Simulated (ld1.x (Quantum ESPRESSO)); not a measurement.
**Iodine: generating and testing an ultrasoft potential**

Do these settings give a usable potential? It is generated, then checked for transferability, scattering, ghosts and hardness.

Method: ld1.x (Quantum ESPRESSO) 7.5, PBE, scalar-relativistic.

**1. Starting point**

The settings as typed:

- element: iodine (I, Z = 53)
- type: ultrasoft
- frozen core: [Kr] 4d10
- valence charge: 7
- reference configuration: 5s2 5p4 (charge +1)
- partial waves: 5s (bound): rcut 1.60, rcutus 1.85 bohr; 5s channel at 1.2 Ry: rcut 1.60, rcutus 1.85 bohr; 5p (bound): rcut 2.30, rcutus 2.40 bohr; 5p channel at 3.05 Ry: rcut 2.30, rcutus 2.40 bohr; 5d channel at 0.05 Ry: rcut 1.80, rcutus 2.25 bohr
- local potential: all-electron potential smoothed inside 2.15 bohr (lloc = -1)
- core correction: not asked for
- augmentation charge: built from norm-conserving waves at rcut, not smoothed further

An earlier all-electron run gives the scale for the radii.

All-electron outer shells of the reference configuration (PBE, scalar-relativistic, ld1.x):

```json
{"shell": "4d", "level (eV)": "-59.81", "outermost node (bohr)": "0.35", "outermost maximum (bohr)": "0.78"}
{"shell": "5s", "level (eV)": "-26.25", "outermost node (bohr)": "0.88", "outermost maximum (bohr)": "1.70"}
{"shell": "5p", "level (eV)": "-15.35", "outermost node (bohr)": "0.96", "outermost maximum (bohr)": "1.97"}
{"shell": "5d", "level (eV)": "-4.00", "outermost node (bohr)": "1.17", "outermost maximum (bohr)": "3.29"}
```

**2. Generating the potential**

I.in reads:

```
 &input
   title='I', zed=53., rel=1, dft='PBE', iswitch=3,
   config='[Kr] 4d10 5s2 5p4 5d-2',
   nld=3, rlderiv=2.60, eminld=-4.0, emaxld=5.0, deld=0.02
 /
 &inputp
   pseudotype=3, tm=.true., lloc=-1, rcloc=2.15,
   nlcc=.false.,
   file_pseudopw='I.UPF', file_wfcaegen='ae.wfc', file_wfcncgen='nc.wfc', file_beta='beta', file_chi='chi', file_wfcusgen='us.wfc'
 /
5
5S  1  0   2.00   0.00  1.60  1.85  0.0
5S  1  0   0.00   1.20  1.60  1.85  0.0
5P  2  1   4.00   0.00  2.30  2.40  0.0
5P  2  1   0.00   3.05  2.30  2.40  0.0
5D  3  2  -2.00   0.05  1.80  2.25  0.0
 &test
   configts(1)='5s2 5p4'
 /
```

Command:

```sh
$ ld1.x < I.in > I.out
```

The output, I.out (without the banner and most projector matrices):

```text
     Program LD1 v.7.5

     !!!!!!!!!!!!!!!!!!! WARNING !!!!!!!!!!!!!!!!!!!!!!!
     Message from routine ld1_readin:
     US requires at least two energies per channel 5D
     !!!!!!!!!!!!!!!!!!!!!!!!!!!!!!!!!!!!!!!!!!!!!!!!!!!
     --------------------------- All-electron run ----------------------------

     I
     scalar relativistic calculation

     atomic number is 53.00
     dft =PBE   lsd =0 sic =0 latt =0  beta=0.20 tr2=1.0E-14
     Exchange-correlation= PBE
                           (   1   4   3   4   0   0   0)
     mesh =1247 r(mesh) =  99.95380 a.u. xmin = -7.00 dx = 0.01250
     1 Ry =  13.60569312 eV, c = 137.03599908

     n l     nl                  e(Ry)          e(Ha)          e(eV)
     1 0     1S 1( 2.00)     -2425.0703     -1212.5351    -32994.7618
     2 0     2S 1( 2.00)      -375.2779      -187.6390     -5105.9163
     2 1     2P 1( 6.00)      -336.8888      -168.4444     -4583.6050
     3 0     3S 1( 2.00)       -76.3066       -38.1533     -1038.2042
     3 1     3P 1( 6.00)       -63.8679       -31.9339      -868.9669
     4 0     4S 1( 2.00)       -13.9766        -6.9883      -190.1618
     4 1     4P 1( 6.00)       -10.0789        -5.0395      -137.1309
     3 2     3D 1(10.00)       -45.2447       -22.6223      -615.5849
     4 2     4D 1(10.00)        -4.3963        -2.1981       -59.8144
     5 0     5S 1( 2.00)        -1.9293        -0.9647       -26.2498
     5 1     5P 1( 4.00)        -1.1281        -0.5641       -15.3488

     final scf error:  4.3E-15 reached in  20 iterations

     Etot =  -14231.982320 Ry,   -7115.991160 Ha, -193635.983973 eV

     Ekin =   14939.122645 Ry,    7469.561323 Ha,  203257.118239 eV
     Encl =  -34400.976195 Ry,  -17200.488098 Ha, -468049.125243 eV
     Eh   =    5591.310074 Ry,    2795.655037 Ha,   76073.649018 eV
     Exc  =    -361.438844 Ry,    -180.719422 Ha,   -4917.625987 eV

     normalization and overlap integrals

     s(1S/1S) =  1.000000  <r> =   0.0272  <r2> =    0.0010  r(max) =   0.0175
     s(2S/2S) =  1.000000  <r> =   0.1172  <r2> =    0.0162  r(max) =   0.0995
     s(2P/2P) =  1.000000  <r> =   0.1025  <r2> =    0.0128  r(max) =   0.0794
     s(3S/3S) =  1.000000  <r> =   0.3141  <r2> =    0.1127  r(max) =   0.2843
     s(3P/3P) =  1.000000  <r> =   0.3121  <r2> =    0.1130  r(max) =   0.2807
     s(4S/4S) =  1.000000  <r> =   0.7399  <r2> =    0.6184  r(max) =   0.6820
     s(4P/4P) =  1.000000  <r> =   0.7919  <r2> =    0.7144  r(max) =   0.7169
     s(3D/3D) =  1.000000  <r> =   0.2886  <r2> =    0.0986  r(max) =   0.2327
     s(4D/4D) =  1.000000  <r> =   0.9202  <r2> =    0.9913  r(max) =   0.7825
     s(5S/5S) =  1.000000  <r> =   1.9215  <r2> =    4.1662  r(max) =   1.6984
     s(5P/5P) =  1.000000  <r> =   2.3237  <r2> =    6.1533  r(max) =   1.9733

     ------------------------ End of All-electron run ------------------------

     --------------------- Generating US pseudopotential ---------------------

      Generating local potential from pseudized AE potential:
      Matching radius rcloc =   2.1500

      Local pseudo, rcloc= 2.127 Estimated cut-off energy=     5.31 Ry

      Wfc   5S  rcut= 1.616  Using Troullier-Martins method
      Wfc-us  5S rcutus= 1.831  Estimated cut-off energy=    13.75 Ry

      Wfc   5S  rcut= 1.616  Using Troullier-Martins method
      Wfc-us  5S rcutus= 1.831  Estimated cut-off energy=    19.98 Ry

      Wfc   5P  rcut= 2.293  Using Troullier-Martins method
      Wfc-us  5P rcutus= 2.410  Estimated cut-off energy=    13.49 Ry

      Wfc   5P  rcut= 2.293  Using Troullier-Martins method
      Wfc-us  5P rcutus= 2.410  Estimated cut-off energy=    26.96 Ry

      Wfc   5D  rcut= 1.786  Using Troullier-Martins method
      Wfc-us  5D rcutus= 2.236  Estimated cut-off energy=    21.52 Ry

     ------------------- End of pseudopotential generation -------------------

     [... the all-electron block is printed once more ...]


     Computing logarithmic derivative in   2.61425
     Computing logarithmic derivative in   2.61425
     Computing the partial wave expansion
     R is outside the sphere for l=    0 j= 0.00
     R is outside the sphere for l=    0 j= 0.00
     R is outside the sphere for l=    1 j= 0.00
     R is outside the sphere for l=    1 j= 0.00
     R is outside the sphere for l=    2 j= 0.00

     ---------------------- Testing the pseudopotential ----------------------

     I
     scalar relativistic calculation

     atomic number is 53.00   valence charge is  7.00
     dft =PBE   lsd =0 sic =0 latt =0  beta=0.20 tr2=1.0E-14
     mesh =1247 r(mesh) =  99.95380 xmin = -7.00 dx = 0.01250

     n l     nl             e AE (Ry)        e PS (Ry)    De AE-PS (Ry)
     1 0     5S   1( 2.00)       -1.92933       -1.92933        0.00000
     2 1     5P   1( 4.00)       -1.12812       -1.12812        0.00000

     eps = 5.2E-15  iter =  6

     Etot =  -14231.982320 Ry,   -7115.991160 Ha, -193635.983973 eV
     Etotps =   -22.037366 Ry,     -11.018683 Ha,    -299.833639 eV

     Ekin =       7.050101 Ry,       3.525051 Ha,      95.921511 eV
     Encl =     -42.367341 Ry,     -21.183671 Ha,    -576.437043 eV
     Ehrt =      14.771001 Ry,       7.385500 Ha,     200.969704 eV
     Ecxc =      -3.779954 Ry,      -1.889977 Ha,     -51.428895 eV
     Epseu=       2.288827 Ry,       1.144414 Ha,      31.141084 eV

     ---------------------- End of pseudopotential test ----------------------
```

Wall time 2.3 s (1 thread of Intel Xeon 6975P-C, shared host). (Generation and the later configuration tests together.)

Partial waves on a coarse radial grid (AE all-electron, PS pseudo):

| r (bohr) | 5p AE | 5p PS | 5s AE | 5s PS |
| --- | --- | --- | --- | --- |
| 0.120 | 0.0021 | 0.0099 | -0.0687 | 0.0769 |
| 0.240 | 0.2266 | 0.0389 | 0.2837 | 0.1541 |
| 0.360 | 0.0038 | 0.0854 | -0.0060 | 0.2318 |
| 0.480 | -0.2540 | 0.1465 | -0.3382 | 0.3100 |
| 0.600 | -0.3570 | 0.2187 | -0.4302 | 0.3882 |
| 0.720 | -0.3097 | 0.2979 | -0.3115 | 0.4655 |
| 0.840 | -0.1714 | 0.3799 | -0.0861 | 0.5407 |
| 0.960 | 0.0032 | 0.4605 | 0.1624 | 0.6120 |
| 1.080 | 0.1788 | 0.5359 | 0.3865 | 0.6774 |
| 1.200 | 0.3362 | 0.6030 | 0.5657 | 0.7349 |
| 1.320 | 0.4674 | 0.6595 | 0.6958 | 0.7821 |
| 1.440 | 0.5704 | 0.7039 | 0.7803 | 0.8169 |
| 1.560 | 0.6467 | 0.7359 | 0.8263 | 0.8378 |
| 1.680 | 0.6991 | 0.7557 | 0.8415 | 0.8433 |
| 1.800 | 0.7308 | 0.7642 | 0.8327 | 0.8328 |
| 1.920 | 0.7452 | 0.7629 | 0.8065 | 0.8065 |
| 2.040 | 0.7455 | 0.7533 | 0.7678 | 0.7678 |
| 2.160 | 0.7345 | 0.7370 | 0.7211 | 0.7211 |
| 2.280 | 0.7148 | 0.7152 | 0.6697 | 0.6697 |
| 2.400 | 0.6886 | 0.6886 | 0.6161 | 0.6161 |
| 2.520 | 0.6578 | 0.6578 | 0.5624 | 0.5624 |
| 2.640 | 0.6238 | 0.6238 | 0.5100 | 0.5100 |
| 2.760 | 0.5880 | 0.5880 | 0.4598 | 0.4598 |
| 2.880 | 0.5513 | 0.5513 | 0.4124 | 0.4124 |
| 3.000 | 0.5146 | 0.5146 | 0.3684 | 0.3684 |
| 3.120 | 0.4784 | 0.4784 | 0.3279 | 0.3279 |

**3. Testing the new file in other configurations**

I.test.in reads:

```
 &input
   title='I', zed=53., rel=1, dft='PBE', iswitch=2,
   config='[Kr] 4d10 5s2 5p4 5d-2'
 /
 &test
   file_pseudo='I.UPF', nconf=8,
   configts(1)='5s2 5p4',
   configts(2)='5s2 5p5',
   configts(3)='5s2 5p3',
   configts(4)='5s2 5p2',
   configts(5)='5s1 5p6',
   configts(6)='5s2 5p5.3',
   configts(7)='5s1 5p5',
   configts(8)='5s2 5p1'
 /
```

Command:

```sh
$ ld1.x < I.test.in > I.test.out
```

I.test.out, the pseudopotential blocks:

```text
     ---------------------- Testing the pseudopotential ----------------------

     I
     scalar relativistic calculation

     atomic number is 53.00   valence charge is  7.00
     dft =PBE   lsd =0 sic =0 latt =0  beta=0.20 tr2=1.0E-14
     mesh =1247 r(mesh) =  99.95380 xmin = -7.00 dx = 0.01250

     n l     nl             e AE (Ry)        e PS (Ry)    De AE-PS (Ry)
     1 0     5S   1( 2.00)       -1.92933       -1.92933        0.00000
     2 1     5P   1( 4.00)       -1.12812       -1.12812        0.00000

     eps = 8.3E-15  iter =  6

     Etot =  -14231.982320 Ry,   -7115.991160 Ha, -193635.983973 eV
     Etotps =   -22.037366 Ry,     -11.018683 Ha,    -299.833637 eV

     Ekin =       7.050101 Ry,       3.525051 Ha,      95.921513 eV
     Encl =     -42.367341 Ry,     -21.183671 Ha,    -576.437042 eV
     Ehrt =      14.771001 Ry,       7.385500 Ha,     200.969704 eV
     Ecxc =      -3.779954 Ry,      -1.889977 Ha,     -51.428895 eV
     Epseu=       2.288827 Ry,       1.144414 Ha,      31.141084 eV

     ---------------------- End of pseudopotential test ----------------------

     ---------------------- Testing the pseudopotential ----------------------

     I
     scalar relativistic calculation

     atomic number is 53.00   valence charge is  7.00
     dft =PBE   lsd =0 sic =0 latt =0  beta=0.20 tr2=1.0E-14
     mesh =1247 r(mesh) =  99.95380 xmin = -7.00 dx = 0.01250

     n l     nl             e AE (Ry)        e PS (Ry)    De AE-PS (Ry)
     1 0     5S   1( 2.00)       -1.27940       -1.27672       -0.00269
     2 1     5P   1( 5.00)       -0.52079       -0.51875       -0.00204

     eps = 7.3E-15  iter = 70

     Etot =  -14232.800439 Ry,   -7116.400219 Ha, -193647.115053 eV
     Etotps =   -22.854547 Ry,     -11.427273 Ha,    -310.951950 eV
     dEtot_ae =      -0.818119 Ry
     dEtot_ps =      -0.817181 Ry,   Delta E=      -0.000938 Ry

     Ekin =       7.714818 Ry,       3.857409 Ha,     104.965445 eV
     Encl =     -47.373984 Ry,     -23.686992 Ha,    -644.555893 eV
     Ehrt =      18.983282 Ry,       9.491641 Ha,     258.280704 eV
     Ecxc =      -4.345134 Ry,      -2.172567 Ha,     -59.118559 eV
     Epseu=       2.166472 Ry,       1.083236 Ha,      29.476352 eV

     ---------------------- End of pseudopotential test ----------------------

     ---------------------- Testing the pseudopotential ----------------------

     I
     scalar relativistic calculation

     atomic number is 53.00   valence charge is  7.00
     dft =PBE   lsd =0 sic =0 latt =0  beta=0.20 tr2=1.0E-14
     mesh =1247 r(mesh) =  99.95380 xmin = -7.00 dx = 0.01250

     n l     nl             e AE (Ry)        e PS (Ry)    De AE-PS (Ry)
     1 0     5S   1( 2.00)       -2.64620       -2.64980        0.00360
     2 1     5P   1( 3.00)       -1.79929       -1.80197        0.00268

     eps = 9.4E-15  iter = 45

     Etot =  -14230.523651 Ry,   -7115.261826 Ha, -193616.137782 eV
     Etotps =   -20.576831 Ry,     -10.288416 Ha,    -279.962049 eV
     dEtot_ae =       1.458668 Ry
     dEtot_ps =       1.460535 Ry,   Delta E=      -0.001867 Ry

     Ekin =       6.059226 Ry,       3.029613 Ha,      82.439964 eV
     Encl =     -36.705174 Ry,     -18.352587 Ha,    -499.399333 eV
     Ehrt =      10.786371 Ry,       5.393185 Ha,     146.756047 eV
     Ecxc =      -3.147984 Ry,      -1.573992 Ha,     -42.830507 eV
     Epseu=       2.430731 Ry,       1.215365 Ha,      33.071780 eV

     ---------------------- End of pseudopotential test ----------------------

     ---------------------- Testing the pseudopotential ----------------------

     I
     scalar relativistic calculation

     atomic number is 53.00   valence charge is  7.00
     dft =PBE   lsd =0 sic =0 latt =0  beta=0.20 tr2=1.0E-14
     mesh =1247 r(mesh) =  99.95380 xmin = -7.00 dx = 0.01250

     n l     nl             e AE (Ry)        e PS (Ry)    De AE-PS (Ry)
     1 0     5S   1( 2.00)       -3.41498       -3.42122        0.00623  !
     2 1     5P   1( 2.00)       -2.52054       -2.52483        0.00429

     eps = 6.6E-15  iter = 41

     Etot =  -14228.368071 Ry,   -7114.184035 Ha, -193586.809613 eV
     Etotps =   -18.416929 Ry,      -9.208465 Ha,    -250.575084 eV
     dEtot_ae =       3.614249 Ry
     dEtot_ps =       3.620437 Ry,   Delta E=      -0.006188 Ry

     Ekin =       4.839311 Ry,       2.419655 Ha,      65.842179 eV
     Encl =     -30.509456 Ry,     -15.254728 Ha,    -415.102295 eV
     Ehrt =       7.241143 Ry,       3.620572 Ha,      98.520776 eV
     Ecxc =      -2.480773 Ry,      -1.240387 Ha,     -33.752638 eV
     Epseu=       2.492846 Ry,       1.246423 Ha,      33.916894 eV

     ---------------------- End of pseudopotential test ----------------------

     ---------------------- Testing the pseudopotential ----------------------

     I
     scalar relativistic calculation

     atomic number is 53.00   valence charge is  7.00
     dft =PBE   lsd =0 sic =0 latt =0  beta=0.20 tr2=1.0E-14
     mesh =1247 r(mesh) =  99.95380 xmin = -7.00 dx = 0.01250

     n l     nl             e AE (Ry)        e PS (Ry)    De AE-PS (Ry)
     1 0     5S   1( 1.00)       -1.33222       -1.33005       -0.00217
     2 1     5P   1( 6.00)       -0.55997       -0.55848       -0.00149

     eps = 7.6E-15  iter =106

     Etot =  -14232.034993 Ry,   -7116.017496 Ha, -193636.700626 eV
     Etotps =   -22.089712 Ry,     -11.044856 Ha,    -300.545848 eV
     dEtot_ae =      -0.052673 Ry
     dEtot_ps =      -0.052347 Ry,   Delta E=      -0.000326 Ry

     Ekin =       8.466282 Ry,       4.233141 Ha,     115.189635 eV
     Encl =     -46.526940 Ry,     -23.263470 Ha,    -633.031273 eV
     Ehrt =      18.666557 Ry,       9.333279 Ha,     253.971450 eV
     Ecxc =      -4.282803 Ry,      -2.141402 Ha,     -58.270507 eV
     Epseu=       1.587192 Ry,       0.793596 Ha,      21.594848 eV

     ---------------------- End of pseudopotential test ----------------------

     ---------------------- Testing the pseudopotential ----------------------

     I
     scalar relativistic calculation

     atomic number is 53.00   valence charge is  7.00
     dft =PBE   lsd =0 sic =0 latt =0  beta=0.20 tr2=1.0E-14
     mesh =1247 r(mesh) =  99.95380 xmin = -7.00 dx = 0.01250

     n l     nl             e AE (Ry)        e PS (Ry)    De AE-PS (Ry)
     1 0     5S   1( 2.00)       -1.10122       -1.09819       -0.00303
     2 1     5P   1( 5.30)       -0.35438       -0.35216       -0.00222

     eps = 8.7E-15  iter = 81

     Etot =  -14232.931472 Ry,   -7116.465736 Ha, -193648.897846 eV
     Etotps =   -22.984971 Ry,     -11.492486 Ha,    -312.726467 eV
     dEtot_ae =      -0.949152 Ry
     dEtot_ps =      -0.947606 Ry,   Delta E=      -0.001547 Ry

     Ekin =       7.850043 Ry,       3.925021 Ha,     106.805270 eV
     Encl =     -48.713814 Ry,     -24.356907 Ha,    -662.785198 eV
     Ehrt =      20.243878 Ry,      10.121939 Ha,     275.431996 eV
     Ecxc =      -4.495651 Ry,      -2.247825 Ha,     -61.166442 eV
     Epseu=       2.130572 Ry,       1.065286 Ha,      28.987906 eV

     ---------------------- End of pseudopotential test ----------------------

     ---------------------- Testing the pseudopotential ----------------------

     I
     scalar relativistic calculation

     atomic number is 53.00   valence charge is  7.00
     dft =PBE   lsd =0 sic =0 latt =0  beta=0.20 tr2=1.0E-14
     mesh =1247 r(mesh) =  99.95380 xmin = -7.00 dx = 0.01250

     n l     nl             e AE (Ry)        e PS (Ry)    De AE-PS (Ry)
     1 0     5S   1( 1.00)       -1.98438       -1.98495        0.00057
     2 1     5P   1( 5.00)       -1.17158       -1.17225        0.00068

     eps = 8.9E-15  iter =110

     Etot =  -14231.175313 Ry,   -7115.587657 Ha, -193625.004094 eV
     Etotps =   -21.230358 Ry,     -10.615179 Ha,    -288.853735 eV
     dEtot_ae =       0.807006 Ry
     dEtot_ps =       0.807008 Ry,   Delta E=      -0.000002 Ry

     Ekin =       7.810263 Ry,       3.905132 Ha,     106.264044 eV
     Encl =     -41.492319 Ry,     -20.746159 Ha,    -564.531755 eV
     Ehrt =      14.469402 Ry,       7.234701 Ha,     196.866243 eV
     Ecxc =      -3.712985 Ry,      -1.856492 Ha,     -50.517731 eV
     Epseu=       1.695280 Ry,       0.847640 Ha,      23.065464 eV

     ---------------------- End of pseudopotential test ----------------------

     ---------------------- Testing the pseudopotential ----------------------

     I
     scalar relativistic calculation

     atomic number is 53.00   valence charge is  7.00
     dft =PBE   lsd =0 sic =0 latt =0  beta=0.20 tr2=1.0E-14
     mesh =1247 r(mesh) =  99.95380 xmin = -7.00 dx = 0.01250

     n l     nl             e AE (Ry)        e PS (Ry)    De AE-PS (Ry)
     1 0     5S   1( 2.00)       -4.22587       -4.23020        0.00433
     2 1     5P   1( 1.00)       -3.28265       -3.28327        0.00062

     eps = 2.5E-15  iter = 28

     Etot =  -14225.470376 Ry,   -7112.735188 Ha, -193547.384468 eV
     Etotps =   -15.515268 Ry,      -7.757634 Ha,    -211.095973 eV
     dEtot_ae =       6.511943 Ry
     dEtot_ps =       6.522098 Ry,   Delta E=      -0.010155 Ry

     Ekin =       3.454130 Ry,       1.727065 Ha,      46.995831 eV
     Encl =     -23.875492 Ry,     -11.937746 Ha,    -324.842619 eV
     Ehrt =       4.288432 Ry,       2.144216 Ha,      58.347091 eV
     Ecxc =      -1.804573 Ry,      -0.902287 Ha,     -24.552467 eV
     Epseu=       2.422235 Ry,       1.211118 Ha,      32.956192 eV

     ---------------------- End of pseudopotential test ----------------------
```

The tests as a table, with energies relative to 5s2 5p4.

| valence configuration | charge | ΔE all-electron (eV) | error AE − PS (meV) |
| --- | --- | --- | --- |
| 5s2 5p5 | 0 | -11.131 | -13 |
| 5s2 5p3 | +2 | 19.846 | -25 |
| 5s2 5p2 | +3 | 49.174 | -84 |
| 5s1 5p6 | 0 | -0.717 | -4.4 |
| 5s2 5p5.3 | -0.3 | -12.914 | -21 |
| 5s1 5p5 | +1 | 10.980 | 0.0 |
| 5s2 5p1 | +4 | 88.599 | -138 |

**4. Logarithmic derivatives**

Taken from the files of the generation run. The phase is arctan(r·u′/u) with u = r·R, unwrapped, with energies in Ry. A pole is an energy at which the radial function vanishes at the test radius. The pseudo phase is shifted by a multiple of π to meet the all-electron one at the reference energy. Levels narrower than the energy grid can be missing from the poles. The last column is the largest difference on the grid between −1 and +1 Ry.

| channel | radius (bohr) | reference (Ry) | poles AE | poles PS | window around the reference with phases within 0.05 rad (Ry) | largest difference near zero (rad) |
| --- | --- | --- | --- | --- | --- | --- |
| s | 2.61 | -1.93 | -1.14 | -1.14 | the whole range | 0.000 |
| p | 2.61 | -1.13 | 0.19 | 0.30, 3.01 | below 2.4 | 0.022 |
| d | 2.61 | 0.05 | 2.46 | 2.16 | below 2.6 | 0.012 |

Phases (rad) along the scan:

```
E (Ry)    p AE    p PS    d AE    d PS
 -4.00   1.321   1.327   1.378   1.359
 -3.52   1.289   1.296   1.353   1.342
 -3.04   1.241   1.250   1.329   1.321
 -2.56   1.158   1.170   1.300   1.293
 -2.08   0.981   0.996   1.260   1.253
 -1.60   0.400   0.417   1.201   1.194
 -1.12  -0.881  -0.881   1.102   1.095
 -0.64  -1.346  -1.340   0.898   0.892
 -0.16  -1.505  -1.494   0.359   0.357
  0.32  -1.590  -1.574  -0.659  -0.663
  0.80  -1.651  -1.628  -1.179  -1.191
  1.28  -1.704  -1.675  -1.379  -1.397
  1.76  -1.762  -1.728  -1.481  -1.506
  2.24  -1.836  -1.834  -1.547  -1.583
  2.72  -1.952  -4.131  -1.596  -1.652
  3.20  -2.183  -4.785  -1.639  -1.734
  3.68  -2.790  -4.876  -1.682  -1.874
  4.16  -3.780  -4.948  -1.730  -2.302
  4.64  -4.242  -5.036  -1.795  -3.836
```

**5. Cutoff and ghost test in a Bessel basis**

A separate test, outside the generator: the pseudo-atom's Hamiltonian at the reference potential is diagonalised in spherical Bessel functions j_l(qr) that vanish at 20 bohr, with q² up to the cutoff.

Even at 400 Ry an occupied level stays 480 mRy from its reference, so no cutoffs are read; the levels have long settled, so the basis size isn't the cause: the level found isn't the valence state, or the test fails for this file. The ghost test is not conclusive.

**6. Outcome**

| quantity | value |
| --- | --- |
| cutoffs | not determined |
| bound ghosts | not determined |
| largest test error (AE − PS) | -138 meV, for 5s2 5p1 |
| largest phase difference near zero energy, channels read | 0.022 rad |
| lowest eigenvalue of the overlap (Bessel basis) | 0.305 (p) |

What this shows: The worst unpolarised test, 5s2 5p1, is off by 138 meV on 88.6 eV; by total energies transferability rates as fair for so large an energy. That test lies far up in energy; among those under 40 eV, nearer to bonding, the largest error is 25 meV. Even at 400 Ry an occupied level stays 480 mRy from its reference, so no cutoffs are read; the levels have long settled, so the basis size isn't the cause: the level found isn't the valence state, or the test fails for this file. Ghosts could not be judged. Near zero energy the phases of the channels with partial waves agree within 0.022 rad.
